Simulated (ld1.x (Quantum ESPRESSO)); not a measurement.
# A PAW potential for cerium, from input to tests

Aim: build the potential from the settings below, then test how well it stands in for the atom: other configurations, scattering, ghost states and the plane-wave cutoff that it needs.

Program: ld1.x (Quantum ESPRESSO) 7.5. Reference atom: PBE, scalar-relativistic, spherical and spin-unpolarised. All values are calculated.

**1. Settings**

Typed settings, in words:

| Item | Value |
| --- | --- |
| element | cerium (Ce, Z = 58) |
| type | PAW |
| frozen core | [Kr] 4d10 |
| valence charge | 12 |
| reference configuration | 4f1 5s2 5p6 5d1 6s2 6p0 |
| partial waves | 5s (bound): rcut 2.25, rcutus 2.60 bohr; 6s (bound): rcut 2.25, rcutus 2.60 bohr; 5p (bound): rcut 2.65, rcutus 3.05 bohr; 6p (bound, empty): rcut 2.65, rcutus 3.05 bohr; 5d (bound): rcut 3.45, rcutus 4.25 bohr; 5d channel at 1.05 Ry: rcut 3.45, rcutus 4.25 bohr; 4f (bound): rcut 1.35, rcutus 1.70 bohr; 4f channel at -0.05 Ry: rcut 1.35, rcutus 1.70 bohr |
| local potential | all-electron potential smoothed inside 1.40 bohr (lloc = -2) |
| core correction | a·sin(br)/r model core inside 1.20 bohr |
| augmentation charge | PSQ, inside the norm-conserving radii |

The outer shells as boxes (Hund's rule for the drawing; the calculation is spin-unpolarised):

```
[Kr] core
4d [↑↓][↑↓][↑↓][↑↓][↑↓]
4f [↑ ][  ][  ][  ][  ][  ][  ]
5s [↑↓]
5p [↑↓][↑↓][↑↓]
5d [↑ ][  ][  ][  ][  ]
6s [↑↓]
6p [  ][  ][  ]
```

The nodes and maxima of the atom's own shells, from an earlier all-electron run, set the scale for the radii.

All-electron outer shells of the reference configuration (PBE, scalar-relativistic, ld1.x):

```json
{"shell": "4p", "level (eV)": "-211.06", "outermost node (bohr)": "0.33", "outermost maximum (bohr)": "0.62"}
{"shell": "4d", "level (eV)": "-110.49", "outermost node (bohr)": "0.31", "outermost maximum (bohr)": "0.66"}
{"shell": "5s", "level (eV)": "-40.59", "outermost node (bohr)": "0.75", "outermost maximum (bohr)": "1.37"}
{"shell": "5p", "level (eV)": "-23.22", "outermost node (bohr)": "0.81", "outermost maximum (bohr)": "1.55"}
{"shell": "4f", "level (eV)": "-5.38", "outermost node (bohr)": "–", "outermost maximum (bohr)": "0.71"}
{"shell": "6s", "level (eV)": "-3.74", "outermost node (bohr)": "1.82", "outermost maximum (bohr)": "3.72"}
{"shell": "5d", "level (eV)": "-3.06", "outermost node (bohr)": "0.92", "outermost maximum (bohr)": "2.15"}
{"shell": "6p", "level (eV)": "-1.35", "outermost node (bohr)": "2.16", "outermost maximum (bohr)": "4.90"}
```

**2. Generation**

Ce.in

```
 &input
   title='Ce', zed=58., rel=1, dft='PBE', iswitch=3,
   config='[Xe] 4f1 5d1 6s2 6p0',
   nld=4, rlderiv=4.60, eminld=-5.0, emaxld=5.0, deld=0.02
 /
 &inputp
   pseudotype=3, lpaw=.true., tm=.true., lloc=-2, rcloc=1.40,
   nlcc=.true., rcore=1.20,
   which_augfun='PSQ', rmatch_augfun_nc=.true.,
   file_pseudopw='Ce.UPF', file_wfcaegen='ae.wfc', file_wfcncgen='nc.wfc', file_beta='beta', file_chi='chi', file_wfcusgen='us.wfc'
 /
8
5S  1  0   2.00   0.00  2.25  2.60  0.0
6S  2  0   2.00   0.00  2.25  2.60  0.0
5P  2  1   6.00   0.00  2.65  3.05  0.0
6P  3  1   0.00   0.00  2.65  3.05  0.0
5D  3  2   1.00   0.00  3.45  4.25  0.0
5D  3  2   0.00   1.05  3.45  4.25  0.0
4F  4  3   1.00   0.00  1.35  1.70  0.0
4F  4  3   0.00  -0.05  1.35  1.70  0.0
 &test
   configts(1)='4f1 5s2 5p6 5d1 6s2 6p0'
 /
```

On the command line:

```console
$ ld1.x < Ce.in > Ce.out
```

Output in Ce.out (without the banner and most projector matrices):

```text
     Program LD1 v.7.5
     --------------------------- All-electron run ----------------------------

     Ce
     scalar relativistic calculation

     atomic number is 58.00
     dft =PBE   lsd =0 sic =0 latt =0  beta=0.20 tr2=1.0E-14
     Exchange-correlation= PBE
                           (   1   4   3   4   0   0   0)
     mesh =1255 r(mesh) = 100.94310 a.u. xmin = -7.00 dx = 0.01250
     1 Ry =  13.60569312 eV, c = 137.03599908

     n l     nl                  e(Ry)          e(Ha)          e(eV)
     1 0     1S 1( 2.00)     -2959.8822     -1479.9411    -40271.2494
     2 0     2S 1( 2.00)      -473.9186      -236.9593     -6447.9906
     2 1     2P 1( 6.00)      -424.4245      -212.2122     -5774.5890
     3 0     3S 1( 2.00)      -102.0511       -51.0255     -1388.4756
     3 1     3P 1( 6.00)       -86.3125       -43.1563     -1174.3417
     4 0     4S 1( 2.00)       -20.6496       -10.3248      -280.9523
     4 1     4P 1( 6.00)       -15.5126        -7.7563      -211.0600
     3 2     3D 1(10.00)       -63.9638       -31.9819      -870.2723
     5 0     5S 1( 2.00)        -2.9833        -1.4916       -40.5896
     5 1     5P 1( 6.00)        -1.7070        -0.8535       -23.2249
     4 2     4D 1(10.00)        -8.1205        -4.0602      -110.4850
     4 3     4F 1( 1.00)        -0.3955        -0.1978        -5.3816
     5 2     5D 1( 1.00)        -0.2248        -0.1124        -3.0589
     6 0     6S 1( 2.00)        -0.2752        -0.1376        -3.7445
     6 1     6P 1( 0.00)        -0.0991        -0.0495        -1.3482

     final scf error:  9.3E-15 reached in  34 iterations

     Etot =  -17720.920199 Ry,   -8860.460100 Ha, -241105.402090 eV

     Ekin =   18783.408991 Ry,    9391.704496 Ha,  255561.298541 eV
     Encl =  -42926.196824 Ry,  -21463.098412 Ha, -584040.660919 eV
     Eh   =    6840.264268 Ry,    3420.132134 Ha,   93066.536514 eV
     Exc  =    -418.396635 Ry,    -209.198318 Ha,   -5692.576226 eV

     normalization and overlap integrals

     s(1S/1S) =  1.000000  <r> =   0.0246  <r2> =    0.0008  r(max) =   0.0158
     s(2S/2S) =  1.000000  <r> =   0.1052  <r2> =    0.0131  r(max) =   0.0887
     s(2P/2P) =  1.000000  <r> =   0.0924  <r2> =    0.0104  r(max) =   0.0717
     s(3S/3S) =  1.000000  <r> =   0.2786  <r2> =    0.0887  r(max) =   0.2534
     s(3P/3P) =  1.000000  <r> =   0.2767  <r2> =    0.0887  r(max) =   0.2502
     s(4S/4S) =  1.000000  <r> =   0.6373  <r2> =    0.4581  r(max) =   0.5928
     s(4P/4P) =  1.000000  <r> =   0.6748  <r2> =    0.5175  r(max) =   0.6154
     s(3D/3D) =  1.000000  <r> =   0.2536  <r2> =    0.0758  r(max) =   0.2049
     s(5S/5S) =  1.000000  <r> =   1.5175  <r2> =    2.5863  r(max) =   1.3697
     s(5P/5P) =  1.000000  <r> =   1.7596  <r2> =    3.5093  r(max) =   1.5520
     s(4D/4D) =  1.000000  <r> =   0.7442  <r2> =    0.6422  r(max) =   0.6551
     s(4F/4F) =  1.000000  <r> =   1.1051  <r2> =    1.6272  r(max) =   0.7061
     s(5D/5D) =  1.000000  <r> =   2.9518  <r2> =   10.5529  r(max) =   2.1480
     s(6S/6S) =  1.000000  <r> =   4.3478  <r2> =   21.4049  r(max) =   3.7231
     s(6P/6P) =  1.000000  <r> =   5.9220  <r2> =   40.2248  r(max) =   4.9016

     ------------------------ End of All-electron run ------------------------

     --------------------- Generating PAW atomic setup --------------------

      Generating local potential from pseudized AE potential:
      Matching radius rcloc =   1.4000
      Enforcing V''(0)=0 (lloc=-2)

      Local pseudo, rcloc= 1.404 Estimated cut-off energy=    15.68 Ry

      Computing core charge for nlcc:

       r > 1.21 : true rho core
       r < 1.21 : rho core = a sin(br)/r    a=   9.23  b=   2.28

      Integrated core pseudo-charge :   6.03
      Wfc-us  5S rcutus= 2.624  Estimated cut-off energy=     8.21 Ry
      Wfc-us  6S rcutus= 2.624  Estimated cut-off energy=    16.66 Ry
      Wfc-us  5P rcutus= 3.048  Estimated cut-off energy=     9.38 Ry
      Wfc-us  6P rcutus= 3.048  Estimated cut-off energy=    17.52 Ry
      Wfc-us  5D rcutus= 4.219  Estimated cut-off energy=     6.61 Ry
      Wfc-us  5D rcutus= 4.219  Estimated cut-off energy=     6.36 Ry
      Wfc-us  4F rcutus= 1.715  Estimated cut-off energy=    54.04 Ry
      Wfc-us  4F rcutus= 1.715  Estimated cut-off energy=    59.08 Ry

     Required augmentation: PSQ   radius:    4.250000

     Q pseudized with Bessel functions
     Expected ecutrho=     311.8276 due to l1=  3   l2=  3

     Estimated PAW energy = -481.606147 Ryd

     The PAW screened D coefficients
     7.23174     4.90213     0.00000     0.00000     0.00000     0.00000
     0.00000     0.00000
     4.90213     2.94088     0.00000     0.00000     0.00000     0.00000
     0.00000     0.00000
     0.00000     0.00000     0.37932     1.35010     0.00000     0.00000
     0.00000     0.00000
     0.00000     0.00000     1.35010     1.10035     0.00000     0.00000
     0.00000     0.00000
     0.00000     0.00000     0.00000     0.00000    -0.10680     0.01539
     0.00000     0.00000
     0.00000     0.00000     0.00000     0.00000     0.01539     0.16782
     0.00000     0.00000
     0.00000     0.00000     0.00000     0.00000     0.00000     0.00000
    -1.47651    -0.76261
     0.00000     0.00000     0.00000     0.00000     0.00000     0.00000
    -0.76261    -0.38877

     The PAW descreened D coefficients (US)
     2.38795     0.37684     0.00000     0.00000     0.00000     0.00000
     0.00000     0.00000
     0.37684    -2.16176     0.00000     0.00000     0.00000     0.00000
     0.00000     0.00000
     0.00000     0.00000     2.55698    -0.03064     0.00000     0.00000
     0.00000     0.00000
     0.00000     0.00000    -0.03064    -1.46366     0.00000     0.00000
     0.00000     0.00000
     0.00000     0.00000     0.00000     0.00000     1.50820     1.46331
     0.00000     0.00000
     0.00000     0.00000     0.00000     0.00000     1.46331     1.37895
     0.00000     0.00000
     0.00000     0.00000     0.00000     0.00000     0.00000     0.00000
     6.28789     3.71187
     0.00000     0.00000     0.00000     0.00000     0.00000     0.00000
     3.71187     2.18908

     ------------------- End of pseudopotential generation -------------------

     [... the all-electron block is printed once more ...]


     Computing logarithmic derivative in   4.57601
     Computing logarithmic derivative in   4.57601
     Computing the partial wave expansion
     R is outside the sphere for l=    0 j= 0.00
     R is outside the sphere for l=    0 j= 0.00
     R is outside the sphere for l=    1 j= 0.00
     R is outside the sphere for l=    1 j= 0.00
     R is outside the sphere for l=    2 j= 0.00
     R is outside the sphere for l=    2 j= 0.00
     R is outside the sphere for l=    3 j= 0.00
     R is outside the sphere for l=    3 j= 0.00

     ---------------------- Testing the pseudopotential ----------------------

     Ce
     scalar relativistic calculation

     atomic number is 58.00   valence charge is 12.00
     dft = SLA  PW   PBX  PBC   lsd =0 sic =0 latt =0  beta=0.20 tr2=1.0E-14
     mesh =1255 r(mesh) = 100.94310 xmin = -7.00 dx = 0.01250

     n l     nl             e AE (Ry)        e PS (Ry)    De AE-PS (Ry)
     4 3     4F   1( 1.00)       -0.39554       -0.39569        0.00015
     1 0     5S   1( 2.00)       -2.98328       -2.98335        0.00007
     2 1     5P   1( 6.00)       -1.70700       -1.70705        0.00005
     3 2     5D   1( 1.00)       -0.22482       -0.22486        0.00004
     2 0     6S   1( 2.00)       -0.27522       -0.27519       -0.00002
     3 1     6P   1( 0.00)       -0.09909       -0.09909        0.00000

     eps = 7.2E-15  iter = 15

     Etot =  -17720.920199 Ry,   -8860.460100 Ha, -241105.402090 eV
     Etotps =  -481.606146 Ry,    -240.803073 Ha,   -6552.585430 eV

     Ekin =     138.414085 Ry,      69.207043 Ha,    1883.219569 eV
     Encl =    -264.561569 Ry,    -132.280784 Ha,   -3599.543513 eV
     Ehrt =      62.937901 Ry,      31.468951 Ha,     856.313771 eV
     Ecxc =    -418.396564 Ry,    -209.198282 Ha,   -5692.575256 eV
     (Ecc =      -8.856883 Ry,      -4.428442 Ha,    -120.504036 eV)

     ---------------------- End of pseudopotential test ----------------------
```

It took 1.8 s on 1 thread of Neoverse-V2, shared host. This counts the later configuration tests of the new file too.

All-electron and pseudo partial waves u(r) = r·R(r), from the program's wave files:

```tsv
r (bohr)	4f AE	4f PS
0.213	0.2648	0.0037
0.425	0.7457	0.0501
0.638	0.9423	0.1927
0.850	0.9234	0.4088
1.062	0.8232	0.5938
1.275	0.7062	0.6533
1.488	0.5954	0.5932
1.700	0.4975	0.4975
1.912	0.4135	0.4135
2.125	0.3427	0.3427
2.338	0.2841	0.2841
2.550	0.2363	0.2363
2.762	0.1970	0.1970
2.975	0.1648	0.1648
3.188	0.1384	0.1384
3.400	0.1169	0.1169
3.613	0.0989	0.0989
3.825	0.0841	0.0841
4.038	0.0716	0.0716
4.250	0.0611	0.0611
4.462	0.0523	0.0523
4.675	0.0447	0.0447
4.888	0.0383	0.0383
5.100	0.0329	0.0329
5.313	0.0282	0.0282
5.525	0.0242	0.0242
```

**3. Testing the new file in other configurations**

Ce.test.in

```
 &input
   title='Ce', zed=58., rel=1, dft='PBE', iswitch=2,
   config='[Xe] 4f1 5d1 6s2 6p0'
 /
 &test
   file_pseudo='Ce.UPF', nconf=8,
   configts(1)='4f1 5s2 5p6 5d1 6s2 6p0',
   configts(2)='4f1 5s2 5p6 5d1 6s1 6p0',
   configts(3)='4f1 5s2 5p6 5d1 6s0 6p0',
   configts(4)='4f1 5s2 5p6 5d0 6s0 6p0',
   configts(5)='4f0 5s2 5p6 5d0 6s0 6p0',
   configts(6)='4f1 5s2 5p5 5d1 6s2 6p0',
   configts(7)='4f1 5s2 5p6 5d1 6s0 6p2',
   configts(8)='4f1 5s2 5p6 5d1.5 6s1.5 6p0'
 /
```

On the command line:

```console
$ ld1.x < Ce.test.in > Ce.test.out
```

Ce.test.out, the pseudopotential blocks, each with the warnings that came before it:

```text
     ---------------------- Testing the pseudopotential ----------------------

     Ce
     scalar relativistic calculation

     atomic number is 58.00   valence charge is 12.00
     dft =SLA  PW   PBX  PBC   lsd =0 sic =0 latt =0  beta=0.20 tr2=1.0E-14
     mesh =1255 r(mesh) = 100.94310 xmin = -7.00 dx = 0.01250

     n l     nl             e AE (Ry)        e PS (Ry)    De AE-PS (Ry)
     4 3     4F   1( 1.00)       -0.39554       -0.39569        0.00015
     1 0     5S   1( 2.00)       -2.98328       -2.98335        0.00007
     2 1     5P   1( 6.00)       -1.70700       -1.70705        0.00005
     3 2     5D   1( 1.00)       -0.22482       -0.22486        0.00004
     2 0     6S   1( 2.00)       -0.27522       -0.27519       -0.00002
     3 1     6P   1( 0.00)       -0.09909       -0.09909        0.00000

     eps = 7.4E-15  iter = 15

     Etot =  -17720.920199 Ry,   -8860.460100 Ha, -241105.402089 eV
     Etotps =  -481.606146 Ry,    -240.803073 Ha,   -6552.585430 eV

     Ekin =     138.414085 Ry,      69.207043 Ha,    1883.219567 eV
     Encl =    -264.561568 Ry,    -132.280784 Ha,   -3599.543511 eV
     Ehrt =      62.937901 Ry,      31.468951 Ha,     856.313771 eV
     Ecxc =    -418.396564 Ry,    -209.198282 Ha,   -5692.575256 eV
     (Ecc =      -8.856883 Ry,      -4.428442 Ha,    -120.504036 eV)

     ---------------------- End of pseudopotential test ----------------------

     ---------------------- Testing the pseudopotential ----------------------

     Ce
     [...]
     n l     nl             e AE (Ry)        e PS (Ry)    De AE-PS (Ry)
     4 3     4F   1( 1.00)       -0.82941       -0.84413        0.01473  !
     1 0     5S   1( 2.00)       -3.41721       -3.42211        0.00490
     2 1     5P   1( 6.00)       -2.13984       -2.14282        0.00298
     3 2     5D   1( 1.00)       -0.62936       -0.63099        0.00163
     2 0     6S   1( 1.00)       -0.62399       -0.61993       -0.00407
     3 1     6P   1( 0.00)       -0.40113       -0.40007       -0.00107

     eps = 1.0E-15  iter = 17

     Etot =  -17720.474066 Ry,   -8860.237033 Ha, -241099.332135 eV
     Etotps =  -481.161815 Ry,    -240.580907 Ha,   -6546.539994 eV
     dEtot_ae =       0.446133 Ry
     dEtot_ps =       0.444331 Ry,   Delta E=       0.001802 Ry

     [...]
     ---------------------- End of pseudopotential test ----------------------

     ---------------------- Testing the pseudopotential ----------------------

     Ce
     [...]
     n l     nl             e AE (Ry)        e PS (Ry)    De AE-PS (Ry)
     4 3     4F   1( 1.00)       -1.33614       -1.34239        0.00625  !
     1 0     5S   1( 2.00)       -3.92280       -3.92315        0.00034
     2 1     5P   1( 6.00)       -2.64115       -2.63937       -0.00178
     3 2     5D   1( 1.00)       -1.09179       -1.09057       -0.00121
     2 0     6S   1( 0.00)       -1.01157       -1.02346        0.01189  !
     3 1     6P   1( 0.00)       -0.74086       -0.74109        0.00023

     eps = 5.7E-15  iter = 18

     Etot =  -17719.659619 Ry,   -8859.829810 Ha, -241088.251027 eV
     Etotps =  -480.348772 Ry,    -240.174386 Ha,   -6535.477990 eV
     dEtot_ae =       1.260580 Ry
     dEtot_ps =       1.257374 Ry,   Delta E=       0.003206 Ry

     [...]
     ---------------------- End of pseudopotential test ----------------------

     Warning: n=2, l=0 expected 1 nodes, found 2
     ---------------------- Testing the pseudopotential ----------------------

     Ce
     [...]
     n l     nl             e AE (Ry)        e PS (Ry)    De AE-PS (Ry)
     4 3     4F   1( 1.00)       -2.10539       -2.08576       -0.01963  !
     1 0     5S   1( 2.00)       -4.67952       -4.66623       -0.01330  !
     2 1     5P   1( 6.00)       -3.37517       -3.36301       -0.01216  !
     3 2     5D   1( 0.00)       -1.73911       -1.73255       -0.00655  !
     2 0     6S   1( 0.00)       -1.51986       -1.54799        0.02814  !
     3 1     6P   1( 0.00)       -1.18253       -1.19001        0.00748  !

     eps = 9.6E-15  iter = 14

     Etot =  -17718.250004 Ry,   -8859.125002 Ha, -241069.072228 eV
     Etotps =  -478.942582 Ry,    -239.471291 Ha,   -6516.345799 eV
     dEtot_ae =       2.670196 Ry
     dEtot_ps =       2.663564 Ry,   Delta E=       0.006632 Ry

     [...]
     ---------------------- End of pseudopotential test ----------------------
```

4 tests gave no usable energy difference (4f0 5s2 5p6 5d0 6s0 6p0; 4f1 5s2 5p5 5d1 6s2 6p0; 4f1 5s2 5p6 5d1 6s0 6p2; 4f1 5s2 5p6 5d1.5 6s1.5 6p0); the test run stopped with "negative rho".

The tests as a table, with energies relative to 4f1 5s2 5p6 5d1 6s2 6p0. A star marks tests that logged a warning.

| valence configuration | charge | ΔE all-electron (eV) | error AE − PS (meV) |
| --- | --- | --- | --- |
| 4f1 5s2 5p6 5d1 6s1 6p0 | +1 | 6.070 | +25 |
| 4f1 5s2 5p6 5d1 6s0 6p0 | +2 | 17.151 | +44 |
| 4f1 5s2 5p6 5d0 6s0 6p0 * | +3 | 36.330 | +90 |

**4. Logarithmic derivatives**

Taken from the files of the generation run. The phase is arctan(r·u′/u) with u = r·R, unwrapped, with energies in Ry. A pole is an energy at which the radial function vanishes at the test radius. The pseudo phase is shifted by a multiple of π to meet the all-electron one at the reference energy. Levels narrower than the energy grid can be missing from the poles. Left out: p, where the overlap operator is not positive , so their phases aren't trusted. The last column is the largest difference on the grid between −1 and +1 Ry.

| channel | radius (bohr) | reference (Ry) | poles AE | poles PS | window around the reference with phases within 0.05 rad (Ry) | largest difference near zero (rad) |
| --- | --- | --- | --- | --- | --- | --- |
| s | 4.58 | -0.28 | -2.99, 0.26, 3.12 | -2.99, 0.26, 3.17 | below 1.5 | 0.002 |
| d | 4.58 | -0.22 | -0.10, 1.89 | -0.10, 1.84, 3.90 | below 2.3 | 0.016 |
| f | 4.58 | -0.40 | -0.39, 1.34, 3.64 | -0.39, 1.34, 3.64 | the whole range | 0.000 |

Phases (rad) along the scan:

```tsv
E (Ry)	d AE	d PS	f AE	f PS
-5.00	1.472	1.472	1.475	1.475
-4.48	1.466	1.466	1.470	1.470
-3.96	1.459	1.459	1.464	1.464
-3.44	1.451	1.451	1.457	1.457
-2.92	1.440	1.440	1.448	1.448
-2.40	1.426	1.426	1.436	1.436
-1.88	1.406	1.405	1.420	1.420
-1.36	1.373	1.373	1.398	1.398
-0.84	1.303	1.302	1.361	1.361
-0.32	0.472	0.467	-1.824	-1.824
0.20	-1.830	-1.833	-2.069	-2.069
0.72	-3.018	-3.033	-4.065	-4.065
1.24	-4.511	-4.512	-4.673	-4.673
1.76	-4.687	-4.695	-4.860	-4.860
2.28	-4.779	-4.820	-5.768	-5.766
2.80	-4.905	-5.862	-7.659	-7.659
3.32	-5.786	-7.739	-7.809	-7.808
3.84	-7.615	-7.846	-7.880	-7.878
4.36	-7.769	-7.910	-7.955	-7.952
4.88	-7.829	-8.003	-8.161	-8.141
```

**5. Plane-wave convergence, by spherical Bessel functions**

A separate test, outside the generator: the pseudo-atom's Hamiltonian at the reference potential is diagonalised in spherical Bessel functions j_l(qr) that vanish at 20 bohr, with q² up to the cutoff.

No cutoffs are read. The overlap operator is not positive in p (lowest eigenvalue -0.237), so the test is not defined there. The ghost test is not conclusive.

**6. Results**

| quantity | value |
| --- | --- |
| cutoffs | not determined |
| bound ghosts | not determined |
| largest test error (AE − PS) | +90 meV, for 4f1 5s2 5p6 5d0 6s0 6p0 (this test logged a warning) (4 tests unsolved) |
| largest phase difference near zero energy, channels read | 0.016 rad |
| lowest eigenvalue of the overlap (Bessel basis) | -0.237 (p) |
| density cutoff estimated by the generator | 312 Ry |

The overlap operator is not positive definite in p, so a plane-wave run would break down once the basis is large enough. The worst unpolarised test, 4f1 5s2 5p6 5d0 6s0 6p0, is off by 90 meV on 36.3 eV; by total energies transferability rates as fair where solved. The test run broke off, so later configurations gave nothing; the verdict rests on few tests. No cutoffs are read. Ghosts could not be judged. Near zero energy the phases of the channels with partial waves that could be evaluated agree within 0.016 rad. These are tests on the free atom; a crystal test is still owed.
